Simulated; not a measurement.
# Cl4Ge: molecular dynamics

Purpose: to follow the molecule's vibrations and see whether its bonds hold. The start is relaxed first. Runs: 250 steps of 2 fs at constant energy, with velocities drawn for 400 K; 250 steps of 1 fs under a Langevin thermostat at 300 K. SMILES of the start: [Cl][Ge]([Cl])([Cl])[Cl].

Method: RKS BLYP-D4/def2-SVP.

## (1) The system as given

Bond lengths: Ge1–Cl2 2.220 Å, Ge1–Cl3 2.220 Å, Ge1–Cl4 2.218 Å, Ge1–Cl5 2.218 Å. Angles: Cl2–Ge1–Cl3 109.5°, Cl2–Ge1–Cl4 109.5°, Cl2–Ge1–Cl5 109.5°, Cl3–Ge1–Cl4 109.5°, Cl3–Ge1–Cl5 109.5°, Cl4–Ge1–Cl5 109.5°.

Coordinates:

```xyz
5

Ge    0.0000    0.0000    0.0000
Cl    0.0000    0.0000    2.2200
Cl    2.0935    0.0000   -0.7393
Cl   -1.0456    1.8115   -0.7393
Cl   -1.0456   -1.8115   -0.7393
```

## (2) Preparing the start

Input file input.yaml:

```yaml
crystal:
  periodic: [false, false, false]
  atoms:
    - { symbol: Ge, position_ang: [0.0, 0.0, 0.0] }
    - { symbol: Cl, position_ang: [0.0, 0.0, 2.22] }
    - { symbol: Cl, position_ang: [2.0935, 0.0, -0.7393] }
    - { symbol: Cl, position_ang: [-1.0456, 1.8115, -0.7393] }
    - { symbol: Cl, position_ang: [-1.0456, -1.8115, -0.7393] }
basis:
  gaussian: { orbitals: def2-SVP }
hamiltonian:
  xc: blyp
  dispersion: d4
relax:
  f_tol: 0.02
  max_steps: 40
output:
  orbitals: {}
```

Started as:

```console
dft run input.yaml --threads 4 --pin off --max-ram 5120MiB --backend cpu --events-out ev --progress --plain --runs-dir out
```

Standard output (excerpt; [...] marks lines left out):

```text
Warning: RAYON_NUM_THREADS=4 ignored (pool sized by the plan → 4); use --threads N
[...]
Functional definition: BLYP
[...]
1131 factors; their error is unknown
[...]
mean field -106591.45437110 eV, -3917.1636978552 hartree, gradient 1.8e-5 eV, S^2 0.000000; 0 other end points of the search recorded, 0 dependent functions left out
[...]
reference -106591.45468968 eV, -3917.1637095627 hartree; 50, 50 occupied and 54, 54 virtual orbitals, 1131 factors
relax step   1: F+E_penalty+E_count = -106591.95825639 eV  Δ(F+E_penalty+E_count) = +0.000e0 eV  max|allowed force component| = 7.654e-1 eV/Å  Δτ_max = 0.0000 Å  (24 SCF iters, accepted)
[...]
relax step   2: F+E_penalty+E_count = -106592.03979537 eV  Δ(F+E_penalty+E_count) = -8.154e-2 eV  max|allowed force component| = 1.289e-1 eV/Å  Δτ_max = 0.0455 Å  (26 SCF iters, accepted)
[...]
relax step   3: F+E_penalty+E_count = -106592.04178962 eV  Δ(F+E_penalty+E_count) = -1.994e-3 eV  max|allowed force component| = 1.165e-2 eV/Å  Δτ_max = 0.0087 Å  (26 SCF iters, accepted)
1131 factors; their error is unknown
[...]
mean field -106591.51986223 eV, -3917.1661046099 hartree, gradient 5.5e-6 eV, S^2 0.000000; 1 other end points of the search recorded, 0 dependent functions left out
[...]
reference -106591.52017620 eV, -3917.1661161478 hartree; 50, 50 occupied and 54, 54 virtual orbitals, 1131 factors
Total energy: -106592.04210359 eV, -3917.1852966257 hartree
Atom 0 at     0.000466     0.000000     0.000415 Å, force    -0.000130     0.000000    -0.000082 eV/Å
Atom 1 at     0.000178    -0.000000     2.166192 Å, force     0.000010    -0.000000     0.011647 eV/Å
Atom 2 at     2.042482     0.000000    -0.721238 Å, force     0.010889     0.000000    -0.003873 eV/Å
Atom 3 at    -1.020413     1.768359    -0.721634 Å, force    -0.005385     0.009353    -0.003846 eV/Å
Atom 4 at    -1.020413    -1.768359    -0.721634 Å, force    -0.005385    -0.009353    -0.003846 eV/Å
Dipole moment:     0.000012    -0.000000    -0.000001 e Å
```

Wall time 1.9 s (4 threads of AMD EPYC 9R45 (Zen 5), shared host); peak memory 0.18 GiB.

Relaxation path:

| step | energy from step 1 (eV) | largest force component (eV/Å) |
| --- | --- | --- |
| 1 | 0.0000 | 0.7654 |
| 2 | -0.0815 | 0.1289 |
| 3 | -0.0835 | 0.0116 |

Step 1 is the start.

After: Bond lengths: Ge1–Cl2 2.166 Å, Ge1–Cl3 2.166 Å, Ge1–Cl4 2.166 Å, Ge1–Cl5 2.166 Å. Angles: Cl2–Ge1–Cl3 109.5°, Cl2–Ge1–Cl4 109.5°, Cl2–Ge1–Cl5 109.5°, Cl3–Ge1–Cl4 109.5°, Cl3–Ge1–Cl5 109.5°, Cl4–Ge1–Cl5 109.5°.

## (3) Run 1

250 steps of 2 fs at constant energy, with velocities drawn for 400 K, from the relaxed start.

Input file input.yaml:

```yaml
crystal:
  periodic: [false, false, false]
  atoms:
    - { symbol: Ge, position_ang: [0.000466, 0.0, 0.000415] }
    - { symbol: Cl, position_ang: [0.000178, 0.0, 2.166192] }
    - { symbol: Cl, position_ang: [2.042482, 0.0, -0.721238] }
    - { symbol: Cl, position_ang: [-1.020413, 1.768359, -0.721634] }
    - { symbol: Cl, position_ang: [-1.020413, -1.768359, -0.721634] }
basis:
  gaussian: { orbitals: def2-SVP }
hamiltonian:
  xc: blyp
  dispersion: d4
md:
  timestep: 2.0
  n_steps: 250
  ensemble: nve
  temperature: 400.0
  initial_velocities: maxwell_boltzmann
  seed: 764850
```

Started as:

```console
dft run input.yaml --threads 4 --pin off --max-ram 5120MiB --backend cpu --events-out ev --progress --plain --runs-dir out
```

Standard output (excerpt; [...] marks lines left out):

```text
Warning: RAYON_NUM_THREADS=4 ignored (pool sized by the plan → 4); use --threads N
[...]
Functional definition: BLYP
[...]
1131 factors; their error is unknown
[...]
mean field -106591.51986217 eV, -3917.1661046078 hartree, gradient 5.5e-5 eV, S^2 0.000000; 0 other end points of the search recorded, 0 dependent functions left out
[...]
reference -106591.52017614 eV, -3917.1661161457 hartree; 50, 50 occupied and 54, 54 virtual orbitals, 1131 factors
md step     0: t =     0.00 fs  T =   400.0 K  F+E_penalty+E_count = -106592.04178961 eV  E_kin = 0.155112 eV  conserved = -106591.88667761 eV  (25 SCF iters)
[...]
md step    19: t =    38.00 fs  T =   263.2 K  F+E_penalty+E_count = -106591.98866120 eV  E_kin = 0.102062 eV  conserved = -106591.88659912 eV  (25 SCF iters)
[...]
md step    38: t =    76.00 fs  T =   215.1 K  F+E_penalty+E_count = -106591.96998094 eV  E_kin = 0.083404 eV  conserved = -106591.88657655 eV  (24 SCF iters)
[...]
md step    57: t =   114.00 fs  T =   321.2 K  F+E_penalty+E_count = -106592.01116760 eV  E_kin = 0.124569 eV  conserved = -106591.88659834 eV  (25 SCF iters)
[...]
md step    74: t =   148.00 fs  T =   227.9 K  F+E_penalty+E_count = -106591.97474210 eV  E_kin = 0.088364 eV  conserved = -106591.88637777 eV  (25 SCF iters)
md step    75: t =   150.00 fs  T =   252.7 K  F+E_penalty+E_count = -106591.98443748 eV  E_kin = 0.097996 eV  conserved = -106591.88644168 eV  (25 SCF iters)
```

## (4) The log goes on: dynamics from the start

Output, continued (excerpt; [...] marks lines left out):

```text
md step    76: t =   152.00 fs  T =   275.4 K  F+E_penalty+E_count = -106591.99330411 eV  E_kin = 0.106802 eV  conserved = -106591.88650213 eV  (25 SCF iters)
[...]
md step   100: t =   200.00 fs  T =   251.9 K  F+E_penalty+E_count = -106591.98427791 eV  E_kin = 0.097688 eV  conserved = -106591.88659038 eV  (25 SCF iters)
[...]
md step   124: t =   248.00 fs  T =   129.8 K  F+E_penalty+E_count = -106591.93664499 eV  E_kin = 0.050342 eV  conserved = -106591.88630345 eV  (26 SCF iters)
[...]
md step   148: t =   296.00 fs  T =   180.1 K  F+E_penalty+E_count = -106591.95600494 eV  E_kin = 0.069832 eV  conserved = -106591.88617334 eV  (25 SCF iters)
[...]
md step   170: t =   340.00 fs  T =   111.0 K  F+E_penalty+E_count = -106591.92930379 eV  E_kin = 0.043026 eV  conserved = -106591.88627741 eV  (26 SCF iters)
md step   171: t =   342.00 fs  T =   130.9 K  F+E_penalty+E_count = -106591.93710206 eV  E_kin = 0.050757 eV  conserved = -106591.88634492 eV  (26 SCF iters)
```

## (5) More of the same log: dynamics from the start

Output, continued (excerpt; [...] marks lines left out):

```text
md step   172: t =   344.00 fs  T =   152.9 K  F+E_penalty+E_count = -106591.94571027 eV  E_kin = 0.059297 eV  conserved = -106591.88641322 eV  (25 SCF iters)
[...]
md step   191: t =   382.00 fs  T =   121.9 K  F+E_penalty+E_count = -106591.93359963 eV  E_kin = 0.047271 eV  conserved = -106591.88632876 eV  (25 SCF iters)
[...]
md step   210: t =   420.00 fs  T =   254.0 K  F+E_penalty+E_count = -106591.98485839 eV  E_kin = 0.098500 eV  conserved = -106591.88635791 eV  (25 SCF iters)
[...]
md step   229: t =   458.00 fs  T =   151.2 K  F+E_penalty+E_count = -106591.94487572 eV  E_kin = 0.058635 eV  conserved = -106591.88624038 eV  (25 SCF iters)
[...]
md step   248: t =   496.00 fs  T =    69.5 K  F+E_penalty+E_count = -106591.91319376 eV  E_kin = 0.026948 eV  conserved = -106591.88624591 eV  (26 SCF iters)
md step   249: t =   498.00 fs  T =    98.3 K  F+E_penalty+E_count = -106591.92442920 eV  E_kin = 0.038105 eV  conserved = -106591.88632405 eV  (25 SCF iters)
[...]
md step   250: t =   500.00 fs  T =   130.4 K  F+E_penalty+E_count = -106591.93696048 eV  E_kin = 0.050556 eV  conserved = -106591.88640442 eV  (25 SCF iters)
Total energy: -106591.93727586 eV, -3917.1814442778 hartree
Atom 0 at    -0.000798     0.005370     0.026924 Å, force     0.757286     0.712496    -0.473152 eV/Å
Atom 1 at    -0.140474    -0.089947     2.175587 Å, force     0.222412     0.185306     0.195838 eV/Å
Atom 2 at     2.036030     0.019014    -0.864670 Å, force    -0.547033    -0.016788     0.515649 eV/Å
Atom 3 at    -0.940322     1.830910    -0.728525 Å, force     0.009453    -0.280852     0.169586 eV/Å
Atom 4 at    -0.950810    -1.770980    -0.635017 Å, force    -0.442118    -0.600161    -0.407923 eV/Å
Dipole moment:    -0.045475    -0.027622     0.052965 e Å
```

Wall time 1.9 min (4 threads of AMD EPYC 9R45 (Zen 5), shared host); peak memory 0.19 GiB.

## (6) The trajectory

The trajectory, every 10 steps (energies from step 0):

| time (fs) | T (K) | potential energy change (meV/atom) | total energy change (meV/atom) |
| --- | --- | --- | --- |
| 0.0 | 400 | 0.0 | 0.00 |
| 20.0 | 159 | 18.8 | 0.10 |
| 40.0 | 251 | 11.6 | 0.02 |
| 60.0 | 16 | 29.9 | 0.11 |
| 80.0 | 239 | 12.5 | 0.01 |
| 100.0 | 121 | 21.7 | 0.10 |
| 120.0 | 338 | 4.9 | 0.02 |
| 140.0 | 157 | 18.9 | 0.10 |
| 160.0 | 303 | 7.5 | 0.01 |
| 180.0 | 107 | 22.8 | 0.10 |
| 200.0 | 252 | 11.5 | 0.02 |
| 220.0 | 90 | 24.1 | 0.09 |
| 240.0 | 229 | 13.3 | 0.02 |
| 260.0 | 124 | 21.5 | 0.09 |
| 280.0 | 305 | 7.4 | 0.02 |
| 300.0 | 218 | 14.2 | 0.08 |
| 320.0 | 298 | 7.9 | 0.03 |
| 340.0 | 111 | 22.5 | 0.08 |
| 360.0 | 156 | 19.0 | 0.04 |
| 380.0 | 86 | 24.5 | 0.08 |
| 400.0 | 267 | 10.4 | 0.03 |
| 420.0 | 254 | 11.4 | 0.06 |
| 440.0 | 302 | 7.6 | 0.04 |
| 460.0 | 169 | 18.0 | 0.08 |
| 480.0 | 160 | 18.6 | 0.04 |
| 500.0 | 130 | 21.0 | 0.05 |

time (fs), T (K) and a bar:
```
      0.0        400 ##############################
     22.0        162 ###########
     44.0        204 ##############
     66.0         67 ###
     86.0        209 ###############
    108.0        236 #################
    130.0        226 ################
    152.0        275 ####################
    174.0        122 ########
    196.0        269 ###################
    218.0         78 ####
    240.0        229 ################
    260.0        124 ########
    282.0        284 #####################
    304.0        277 ####################
    326.0        185 #############
    348.0        192 #############
    370.0         29 
    392.0        282 ####################
    414.0        184 #############
    434.0        367 ###########################
    456.0        140 #########
    478.0        194 #############
    500.0        130 ########
```

Maxima of the velocity power spectrum (cm⁻¹, relative height; resolution about 130 cm⁻¹): 130 (93), 420 (100).

(Part 1 of 2 ends here.)
